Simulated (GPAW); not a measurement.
Crystal: WAu.

```xyz
2
Lattice="0.0000 2.7480 2.7480 2.7480 0.0000 2.7480 2.7480 2.7480 0.0000" Properties=species:S:1:pos:R:3 pbc="T T T"
W     0.0000    0.0000    0.0000
Au    4.1220    4.1220    4.1220
```

The cell was built by a generator and needn't be a form met in nature.

* Program: GPAW 26.7.0
* Task: relaxation of cell and atoms
* Functional: revPBE
* Dispersion: D4
* Potentials or basis: the program's PAW data sets (release 1.2.1) made for this functional
* Cutoff: 600 eV
* Basis: pw
* k mesh: 8 × 8 × 8
* Occupations: fermi-dirac, width 0.05 eV
* Spin: no spin polarisation

At the start: pressure 29.2 GPa; volume 20.75 Å³/atom.

How do energy, volume and symmetry change on relaxing?

Over 5 steps the energy falls by 261.3 meV/atom and the volume is 24.06 Å³/atom (+15.9 %); space group F-43m (No. 216, to 0.05 Å).

Step by step:
```tsv
step	energy change (eV)	largest force (eV/Å)	pressure (GPa)	volume (Å³)
1	0.0000	0.0000	29.24	41.50
2	-0.4245	0.0000	10.83	45.01
3	-0.5195	0.0000	1.72	47.53
4	-0.5225	0.0000	0.15	48.06
5	-0.5225	0.0000	0.00	48.11
```

Final structure:
```
CELL_PARAMETERS angstrom
0.00000 2.88672 2.88672
2.88672 0.00000 2.88672
2.88672 2.88672 0.00000
ATOMIC_POSITIONS crystal
W 0.00000 0.00000 0.00000
Au 0.75000 0.75000 0.75000
```

Caveat: with this Au data set, volumes or pressures lay over 1.5 % or 2 GPa off other programs in two to four cells of ten; the real-space grid changes only in steps as the cell moves; the volume moved by over 15 % at a fixed basis, so the end points are rough; pairwise dispersion overbinds metals, which lowers pressure and volume.

Run time: the revPBE+D4 cell relaxation behind this (2 atoms in its input) took 3.8 min on one thread of Arm Neoverse V1. The host was shared with other jobs, which can slow a run.
